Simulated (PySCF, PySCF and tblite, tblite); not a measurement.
# C₄H₁₃FS₃Si₃: conformers and averaged spectra, part 2 of 4

PySCF and tblite. Atoms count from 0.

### Step 6. Shieldings, conformer 1: KT3/pcSseg-1 in dimethylsulfoxide

The job: settings as JSON, then the geometry in Å.

```
{"job": {"xc": "KT3", "basis": "pcSseg-1", "solvent": "dimethylsulfoxide", "kind": "nmr", "pop": true}, "charge": 0, "multiplicity": 1}
C     -2.498010     0.592413    -1.048743
Si    -1.632307    -0.732367     0.001691
C     -2.616121    -2.326110     0.249016
S     -1.321368     0.059286     2.024303
Si    -0.396918     1.949688     1.726805
F      0.562647     2.130132     3.000300
S      0.783898     2.132927    -0.038748
Si     1.725875     0.169544    -0.231776
C      2.444953    -0.379147     1.436604
C      2.982237     0.351163    -1.630232
S      0.255614    -1.291080    -0.904964
H     -2.742506     0.197949    -2.030314
H     -3.419916     0.924701    -0.580154
H     -1.861925     1.462702    -1.192635
H     -3.612230    -2.110055     0.619731
H     -2.708446    -2.861340    -0.689497
H     -2.128258    -2.981982     0.962993
H     -1.322395     3.053106     1.724103
H      2.973048    -1.322649     1.335346
H      3.141653     0.359663     1.822808
H      1.663512    -0.516441     2.180778
H      2.530267     0.798734    -2.509557
H      3.811607     0.979175    -1.323648
H      3.373354    -0.620246    -1.911054
```

The program printed:

```text
coarse grid: 23240 points
cycle   1  E = -2342.0978664171  dE =  8.389e-01  |g| = 1.073e+00  |ddm| = 4.748e+00
cycle   2  E = -2341.6866936585  dE =  4.112e-01  |g| = 1.803e+00  |ddm| = 2.692e+00
cycle   3  E = -2342.3362500273  dE = -6.496e-01  |g| = 2.927e-01  |ddm| = 1.877e+00
cycle   4  E = -2342.3529727610  dE = -1.672e-02  |g| = 5.606e-02  |ddm| = 3.092e-01
cycle   5  E = -2342.3534415517  dE = -4.688e-04  |g| = 2.149e-02  |ddm| = 6.935e-02
cycle   6  E = -2342.3535664839  dE = -1.249e-04  |g| = 5.626e-03  |ddm| = 3.644e-02
cycle   7  E = -2342.3535734120  dE = -6.928e-06  |g| = 1.189e-03  |ddm| = 7.037e-03
final grid: 197288 points
cycle   8  E = -2342.5281534615  dE = -3.559e-04  |g| = 3.203e-02  |ddm| = 5.964e-02
cycle   9  E = -2342.5279260322  dE =  2.274e-04  |g| = 4.752e-02  |ddm| = 5.548e-02
cycle  10  E = -2342.5282651539  dE = -3.391e-04  |g| = 7.477e-03  |ddm| = 4.048e-02
cycle  11  E = -2342.5282722505  dE = -7.097e-06  |g| = 1.209e-03  |ddm| = 5.895e-03
cycle  12  E = -2342.5282726204  dE = -3.699e-07  |g| = 2.253e-04  |ddm| = 1.887e-03
cycle  13  E = -2342.5282726343  dE = -1.385e-08  |g| = 5.209e-05  |ddm| = 4.186e-04
cycle  14  E = -2342.5282726350  dE = -6.989e-10  |g| = 1.768e-05  |ddm| = 9.110e-05
converged SCF energy = -2342.5282726350

GIAO shielding tensors (ppm)
atom      isotropic    diamagn.    paramagn.     s11        s22        s33       span
  0 C      173.785     256.088     -82.303    159.921    171.703    189.731     29.810
  1 Si     325.174     885.033    -559.859    305.503    331.394    338.626     33.124
  2 C      178.421     253.767     -75.347    170.212    172.286    192.763     22.550
  3 S      652.984    1065.787    -412.802    564.896    642.493    751.563    186.667
  4 Si     353.940     881.634    -527.695    317.761    353.772    390.286     72.525
  5 F      308.305     468.165    -159.860    258.393    318.611    347.912     89.519
  6 S      622.693    1066.168    -443.475    534.557    647.636    685.886    151.329
  7 Si     327.681     885.303    -557.622    307.187    329.607    346.250     39.063
  8 C      172.898     255.804     -82.906    160.385    170.280    188.029     27.644
  9 C      177.943     253.938     -75.994    169.167    172.026    192.637     23.470
 10 S      652.786    1067.882    -415.096    608.154    643.947    706.257     98.103
 11 H       31.177      31.473      -0.296     27.139     27.880     38.512     11.373
 12 H       31.219      30.631       0.588     27.115     28.228     38.313     11.198
 13 H       30.306      35.091      -4.785     24.446     31.575     34.897     10.451
 14 H       31.040      28.829       2.211     26.293     28.305     38.522     12.229
 15 H       30.998      30.324       0.674     26.222     28.654     38.118     11.896
 16 H       30.955      31.753      -0.798     26.457     29.459     36.949     10.493
 17 H       25.739      29.301      -3.562     21.825     22.824     32.567     10.742
 18 H       30.993      31.173      -0.180     26.850     27.716     38.413     11.563
 19 H       31.035      30.493       0.542     27.003     28.203     37.899     10.895
 20 H       30.285      34.978      -4.693     25.140     31.300     34.416      9.275
 21 H       30.913      32.153      -1.240     26.388     29.425     36.926     10.538
 22 H       30.979      28.968       2.011     26.242     28.230     38.464     12.223
 23 H       30.999      30.443       0.556     26.239     28.677     38.081     11.842
```

Wall time 54 s (1 thread of Intel Xeon 6975P-C, shared host); peak memory 1.4 GiB.

In short: HOMO -6.19 eV, LUMO -1.02 eV; dipole 2.27 D.

### Step 7. Single-point energy, conformer 1: PBE0/def2-SVP in dimethylsulfoxide

The job, as its differences from that of step 6:

```diff
@@ -1,2 +1,2 @@
-{"job": {"xc": "KT3", "basis": "pcSseg-1", "solvent": "dimethylsulfoxide", "kind": "nmr", "pop": true}, "charge": 0, "multiplicity": 1}
+{"job": {"xc": "PBE0", "basis": "def2-SVP", "solvent": "dimethylsulfoxide", "kind": "sp"}, "charge": 0, "multiplicity": 1}
 C     -2.498010     0.592413    -1.048743
```

The program printed:

```text
coarse grid: 23240 points
cycle   1  E = -2321.1715552956  dE =  8.692e-01  |g| = 7.873e-01  |ddm| = 5.019e+00
cycle   2  E = -2321.1001545464  dE =  7.140e-02  |g| = 1.009e+00  |ddm| = 1.776e+00
cycle   3  E = -2321.3127085621  dE = -2.126e-01  |g| = 1.191e-01  |ddm| = 1.013e+00
cycle   4  E = -2321.3154444512  dE = -2.736e-03  |g| = 2.463e-02  |ddm| = 1.324e-01
cycle   5  E = -2321.3155646167  dE = -1.202e-04  |g| = 8.341e-03  |ddm| = 3.118e-02
cycle   6  E = -2321.3155851435  dE = -2.053e-05  |g| = 6.496e-04  |ddm| = 1.258e-02
cycle   7  E = -2321.3155852432  dE = -9.971e-08  |g| = 2.540e-04  |ddm| = 1.202e-03
final grid: 197288 points
cycle   8  E = -2321.5622667612  dE = -4.109e-05  |g| = 1.109e-02  |ddm| = 4.517e-02
cycle   9  E = -2321.5622552323  dE =  1.153e-05  |g| = 1.281e-02  |ddm| = 2.798e-02
cycle  10  E = -2321.5623007066  dE = -4.547e-05  |g| = 4.290e-04  |ddm| = 1.485e-02
cycle  11  E = -2321.5623007504  dE = -4.380e-08  |g| = 1.329e-04  |ddm| = 6.971e-04
cycle  12  E = -2321.5623007544  dE = -4.014e-09  |g| = 4.813e-05  |ddm| = 1.943e-04
cycle  13  E = -2321.5623007550  dE = -5.030e-10  |g| = 9.287e-06  |ddm| = 5.809e-05
converged SCF energy = -2321.5623007550
```

Wall time 25 s (1 thread of Intel Xeon 6975P-C, shared host); peak memory 1.2 GiB.

Key values: HOMO -7.17 eV, LUMO 0.10 eV; dipole 2.29 D.

### Step 8. Shieldings, conformer 2: KT3/pcSseg-1 in dimethylsulfoxide

The job: settings as JSON, then the geometry in Å.

```
{"job": {"xc": "KT3", "basis": "pcSseg-1", "solvent": "dimethylsulfoxide", "kind": "nmr", "pop": false}, "charge": 0, "multiplicity": 1}
C      2.140346    -0.923373    -1.901192
Si     1.650568    -0.227447    -0.208263
C      3.088991     0.449483     0.823817
S      0.745970    -1.943230     0.807570
Si    -0.237808    -1.093274     2.495514
F      0.838979    -0.185897     3.277842
S     -1.915171     0.130655     2.046449
Si    -1.729095     0.684428    -0.069787
C     -2.886602     2.160641    -0.288241
C     -2.151483    -0.830566    -1.135572
S      0.261522     1.420852    -0.511787
H      2.601370    -0.150026    -2.506347
H      2.848952    -1.737462    -1.790487
H      1.279805    -1.304460    -2.443430
H      3.876683    -0.292132     0.920491
H      3.509049     1.332620     0.352363
H      2.768895     0.728791     1.824021
H     -0.614731    -2.163297     3.375552
H     -2.562255     3.003964     0.312733
H     -2.908333     2.477332    -1.325008
H     -3.895652     1.902163     0.013490
H     -1.480128    -1.661582    -0.932774
H     -3.164539    -1.167585    -0.937316
H     -2.077066    -0.590834    -2.192082
```

The program printed:

```text
coarse grid: 23240 points
cycle   1  E = -2342.0971461820  dE =  8.289e-01  |g| = 1.074e+00  |ddm| = 4.744e+00
cycle   2  E = -2341.6859635403  dE =  4.112e-01  |g| = 1.803e+00  |ddm| = 2.678e+00
cycle   3  E = -2342.3368024836  dE = -6.508e-01  |g| = 2.938e-01  |ddm| = 1.853e+00
cycle   4  E = -2342.3535212479  dE = -1.672e-02  |g| = 5.754e-02  |ddm| = 3.070e-01
cycle   5  E = -2342.3540219632  dE = -5.007e-04  |g| = 2.188e-02  |ddm| = 7.343e-02
cycle   6  E = -2342.3541534915  dE = -1.315e-04  |g| = 5.684e-03  |ddm| = 3.700e-02
cycle   7  E = -2342.3541605578  dE = -7.066e-06  |g| = 1.357e-03  |ddm| = 7.288e-03
final grid: 197288 points
cycle   8  E = -2342.5280412224  dE = -3.499e-04  |g| = 3.164e-02  |ddm| = 5.519e-02
cycle   9  E = -2342.5278067656  dE =  2.345e-04  |g| = 4.747e-02  |ddm| = 5.591e-02
cycle  10  E = -2342.5281505912  dE = -3.438e-04  |g| = 7.509e-03  |ddm| = 4.131e-02
cycle  11  E = -2342.5281578727  dE = -7.281e-06  |g| = 1.152e-03  |ddm| = 5.890e-03
cycle  12  E = -2342.5281582043  dE = -3.315e-07  |g| = 2.135e-04  |ddm| = 1.694e-03
cycle  13  E = -2342.5281582166  dE = -1.233e-08  |g| = 4.581e-05  |ddm| = 3.647e-04
cycle  14  E = -2342.5281582171  dE = -5.525e-10  |g| = 1.571e-05  |ddm| = 8.080e-05
converged SCF energy = -2342.5281582171

GIAO shielding tensors (ppm)
atom      isotropic    diamagn.    paramagn.     s11        s22        s33       span
  0 C      174.406     254.793     -80.387    164.228    168.152    190.837     26.609
  1 Si     328.875     885.094    -556.219    306.165    320.080    360.379     54.214
  2 C      173.166     254.595     -81.429    163.969    165.939    189.590     25.621
  3 S      651.785    1066.366    -414.582    551.889    682.307    721.159    169.270
  4 Si     354.307     881.791    -527.484    316.456    361.201    385.263     68.807
  5 F      301.011     471.440    -170.429    238.090    319.215    345.729    107.638
  6 S      624.500    1064.567    -440.067    541.857    616.553    715.089    173.232
  7 Si     325.066     885.074    -560.008    309.966    317.201    348.032     38.066
  8 C      178.608     253.791     -75.183    170.407    172.441    192.976     22.569
  9 C      174.274     256.681     -82.407    158.748    173.996    190.079     31.332
 10 S      653.706    1068.278    -414.572    607.737    642.242    711.139    103.402
 11 H       31.009      30.920       0.088     26.835     28.110     38.081     11.246
 12 H       31.001      29.933       1.068     26.378     28.231     38.394     12.016
 13 H       30.872      33.994      -3.122     26.291     30.573     35.751      9.459
 14 H       30.929      29.289       1.641     26.838     27.805     38.144     11.306
 15 H       30.964      30.801       0.163     26.410     28.335     38.147     11.737
 16 H       30.699      33.010      -2.311     25.553     31.245     35.298      9.745
 17 H       25.927      28.044      -2.118     21.695     22.774     33.310     11.615
 18 H       30.957      31.334      -0.377     26.489     29.258     37.123     10.635
 19 H       31.034      30.570       0.464     26.314     28.573     38.216     11.902
 20 H       31.014      28.784       2.230     26.215     28.496     38.331     12.116
 21 H       29.855      35.671      -5.817     23.972     30.536     35.057     11.085
 22 H       31.213      30.701       0.512     27.062     27.988     38.590     11.528
 23 H       31.217      32.921      -1.704     27.286     28.395     37.970     10.684
```

Wall time 54 s (1 thread of Intel Xeon 6975P-C, shared host); peak memory 1.5 GiB.

In short: HOMO -6.21 eV, LUMO -1.14 eV; dipole 3.36 D.

### Step 9. Single-point energy, conformer 2: PBE0/def2-SVP in dimethylsulfoxide

The job, as its differences from that of step 8:

```diff
@@ -1,2 +1,2 @@
-{"job": {"xc": "KT3", "basis": "pcSseg-1", "solvent": "dimethylsulfoxide", "kind": "nmr", "pop": false}, "charge": 0, "multiplicity": 1}
+{"job": {"xc": "PBE0", "basis": "def2-SVP", "solvent": "dimethylsulfoxide", "kind": "sp"}, "charge": 0, "multiplicity": 1}
 C      2.140346    -0.923373    -1.901192
```

The program printed:

```text
coarse grid: 23240 points
cycle   1  E = -2321.1718690135  dE =  8.548e-01  |g| = 7.842e-01  |ddm| = 5.012e+00
cycle   2  E = -2321.1040676920  dE =  6.780e-02  |g| = 9.982e-01  |ddm| = 1.743e+00
cycle   3  E = -2321.3127061932  dE = -2.086e-01  |g| = 1.181e-01  |ddm| = 9.840e-01
cycle   4  E = -2321.3153563472  dE = -2.650e-03  |g| = 2.516e-02  |ddm| = 1.323e-01
cycle   5  E = -2321.3154830471  dE = -1.267e-04  |g| = 8.267e-03  |ddm| = 3.201e-02
cycle   6  E = -2321.3155034721  dE = -2.042e-05  |g| = 6.649e-04  |ddm| = 1.243e-02
cycle   7  E = -2321.3155035726  dE = -1.005e-07  |g| = 2.849e-04  |ddm| = 1.323e-03
final grid: 197288 points
cycle   8  E = -2321.5615216968  dE = -3.587e-05  |g| = 1.103e-02  |ddm| = 4.140e-02
cycle   9  E = -2321.5615106003  dE =  1.110e-05  |g| = 1.270e-02  |ddm| = 2.731e-02
cycle  10  E = -2321.5615552959  dE = -4.470e-05  |g| = 4.451e-04  |ddm| = 1.453e-02
cycle  11  E = -2321.5615553442  dE = -4.822e-08  |g| = 1.314e-04  |ddm| = 6.905e-04
cycle  12  E = -2321.5615553480  dE = -3.847e-09  |g| = 4.798e-05  |ddm| = 1.854e-04
cycle  13  E = -2321.5615553485  dE = -4.761e-10  |g| = 1.028e-05  |ddm| = 5.739e-05
converged SCF energy = -2321.5615553485
```

It took 25 s on 1 thread of Intel Xeon 6975P-C, shared host; peak memory 1.3 GiB.

Key values: HOMO -7.20 eV, LUMO -0.01 eV; dipole 3.30 D.

### Step 10. Shieldings, conformer 3: KT3/pcSseg-1 in dimethylsulfoxide

The job: settings as JSON, then the geometry in Å.

```
{"job": {"xc": "KT3", "basis": "pcSseg-1", "solvent": "dimethylsulfoxide", "kind": "nmr", "pop": false}, "charge": 0, "multiplicity": 1}
C      3.071995    -1.146513    -0.280703
Si     1.659860     0.091368    -0.017124
C      2.152586     1.907584    -0.247440
S      0.979296    -0.039358     2.054940
Si    -0.214382    -1.803639     2.081197
F     -0.546409    -2.050375     3.624121
S     -2.090235    -1.607282     1.098907
Si    -1.785874    -0.107395    -0.466183
C     -1.851984     1.625451     0.309528
C     -3.114710    -0.450039    -1.764014
S      0.120652    -0.449530    -1.450845
H      3.449557    -1.080002    -1.295952
H      3.892938    -0.944072     0.400483
H      2.745482    -2.170164    -0.117734
H      1.316675     2.579531    -0.075304
H      2.941905     2.178589     0.446244
H      2.514495     2.076081    -1.256604
H      0.512665    -2.969046     1.637020
H     -2.831538     1.811489     0.739967
H     -1.117841     1.732499     1.104732
H     -1.659879     2.394284    -0.433333
H     -2.956823    -1.412069    -2.240867
H     -4.098512    -0.459110    -1.307487
H     -3.101656     0.311480    -2.535993
```

The program printed:

```text
coarse grid: 23240 points
cycle   1  E = -2342.0949712723  dE =  8.418e-01  |g| = 1.073e+00  |ddm| = 4.747e+00
cycle   2  E = -2341.6839557053  dE =  4.110e-01  |g| = 1.798e+00  |ddm| = 2.667e+00
cycle   3  E = -2342.3351009119  dE = -6.511e-01  |g| = 2.860e-01  |ddm| = 1.843e+00
cycle   4  E = -2342.3510104050  dE = -1.591e-02  |g| = 5.612e-02  |ddm| = 2.998e-01
cycle   5  E = -2342.3514793619  dE = -4.690e-04  |g| = 2.127e-02  |ddm| = 6.647e-02
cycle   6  E = -2342.3516022283  dE = -1.229e-04  |g| = 5.511e-03  |ddm| = 3.445e-02
cycle   7  E = -2342.3516087986  dE = -6.570e-06  |g| = 1.311e-03  |ddm| = 7.024e-03
final grid: 197288 points
cycle   8  E = -2342.5263007411  dE = -3.544e-04  |g| = 3.137e-02  |ddm| = 5.942e-02
cycle   9  E = -2342.5260973695  dE =  2.034e-04  |g| = 4.553e-02  |ddm| = 5.244e-02
cycle  10  E = -2342.5264052941  dE = -3.079e-04  |g| = 7.503e-03  |ddm| = 3.804e-02
cycle  11  E = -2342.5264124181  dE = -7.124e-06  |g| = 1.235e-03  |ddm| = 5.839e-03
cycle  12  E = -2342.5264128124  dE = -3.943e-07  |g| = 2.101e-04  |ddm| = 1.873e-03
cycle  13  E = -2342.5264128246  dE = -1.214e-08  |g| = 4.548e-05  |ddm| = 3.741e-04
cycle  14  E = -2342.5264128251  dE = -5.321e-10  |g| = 1.664e-05  |ddm| = 8.339e-05
converged SCF energy = -2342.5264128251

GIAO shielding tensors (ppm)
atom      isotropic    diamagn.    paramagn.     s11        s22        s33       span
  0 C      175.735     254.195     -78.461    163.430    172.623    191.151     27.721
  1 Si     330.315     884.848    -554.533    308.037    322.961    359.948     51.911
  2 C      174.989     255.109     -80.120    166.134    168.038    190.794     24.660
  3 S      657.446    1066.118    -408.672    597.496    665.554    709.288    111.792
  4 Si     348.047     880.529    -532.481    316.843    351.765    375.534     58.691
  5 F      324.515     465.378    -140.862    285.505    330.550    357.491     71.986
  6 S      623.337    1064.257    -440.920    545.772    648.610    675.628    129.856
  7 Si     322.155     884.918    -562.763    309.872    325.860    330.731     20.860
  8 C      172.348     256.936     -84.588    159.685    169.158    188.199     28.514
  9 C      178.256     253.632     -75.376    169.142    172.654    192.973     23.831
 10 S      654.420    1068.071    -413.650    606.410    639.483    717.368    110.958
 11 H       31.061      30.519       0.542     26.459     28.505     38.219     11.760
 12 H       31.104      29.280       1.824     26.709     28.223     38.380     11.671
 13 H       30.887      32.513      -1.627     26.373     30.293     35.994      9.620
 14 H       30.912      34.318      -3.406     26.046     30.953     35.737      9.691
 15 H       30.984      30.018       0.966     26.431     28.201     38.319     11.888
 16 H       31.022      31.175      -0.153     26.943     28.022     38.102     11.158
 17 H       25.617      30.428      -4.811     22.171     23.351     31.329      9.159
 18 H       31.037      30.666       0.371     26.923     27.804     38.383     11.461
 19 H       30.054      35.812      -5.758     24.887     30.587     34.688      9.801
 20 H       31.101      33.260      -2.159     27.075     28.597     37.631     10.557
 21 H       30.941      31.101      -0.160     26.508     29.230     37.085     10.577
 22 H       31.018      28.666       2.352     26.247     28.541     38.265     12.018
 23 H       31.043      30.575       0.468     26.319     28.576     38.234     11.915
```

Run time: 51 s. Hardware: 1 thread of Intel Xeon 6975P-C, shared host; peak memory 1.5 GiB.

In short: HOMO -6.26 eV, LUMO -1.23 eV; dipole 4.49 D.

### Step 11. Single-point energy, conformer 3: PBE0/def2-SVP in dimethylsulfoxide

The job, as its differences from that of step 10:

```diff
@@ -1,2 +1,2 @@
-{"job": {"xc": "KT3", "basis": "pcSseg-1", "solvent": "dimethylsulfoxide", "kind": "nmr", "pop": false}, "charge": 0, "multiplicity": 1}
+{"job": {"xc": "PBE0", "basis": "def2-SVP", "solvent": "dimethylsulfoxide", "kind": "sp"}, "charge": 0, "multiplicity": 1}
 C      3.071995    -1.146513    -0.280703
```

The program printed:

```text
coarse grid: 23240 points
cycle   1  E = -2321.1675659269  dE =  8.718e-01  |g| = 7.896e-01  |ddm| = 5.017e+00
cycle   2  E = -2321.0948069433  dE =  7.276e-02  |g| = 1.012e+00  |ddm| = 1.777e+00
cycle   3  E = -2321.3101501025  dE = -2.153e-01  |g| = 1.173e-01  |ddm| = 1.013e+00
cycle   4  E = -2321.3127811900  dE = -2.631e-03  |g| = 2.494e-02  |ddm| = 1.304e-01
cycle   5  E = -2321.3129052024  dE = -1.240e-04  |g| = 8.164e-03  |ddm| = 3.058e-02
cycle   6  E = -2321.3129249134  dE = -1.971e-05  |g| = 7.083e-04  |ddm| = 1.209e-02
cycle   7  E = -2321.3129250339  dE = -1.205e-07  |g| = 2.675e-04  |ddm| = 1.417e-03
final grid: 197288 points
cycle   8  E = -2321.5592892515  dE = -4.077e-05  |g| = 1.073e-02  |ddm| = 4.630e-02
cycle   9  E = -2321.5592786914  dE =  1.056e-05  |g| = 1.237e-02  |ddm| = 2.675e-02
cycle  10  E = -2321.5593210672  dE = -4.238e-05  |g| = 4.042e-04  |ddm| = 1.418e-02
cycle  11  E = -2321.5593211090  dE = -4.183e-08  |g| = 1.308e-04  |ddm| = 7.178e-04
cycle  12  E = -2321.5593211139  dE = -4.855e-09  |g| = 3.825e-05  |ddm| = 2.241e-04
cycle  13  E = -2321.5593211143  dE = -3.902e-10  |g| = 7.776e-06  |ddm| = 5.528e-05
converged SCF energy = -2321.5593211143
```

It took 25 s on 1 thread of Intel Xeon 6975P-C, shared host; peak memory 1.2 GiB.

Key values: HOMO -7.25 eV, LUMO -0.12 eV; dipole 4.50 D.

(Continued in part 3 of 4.)
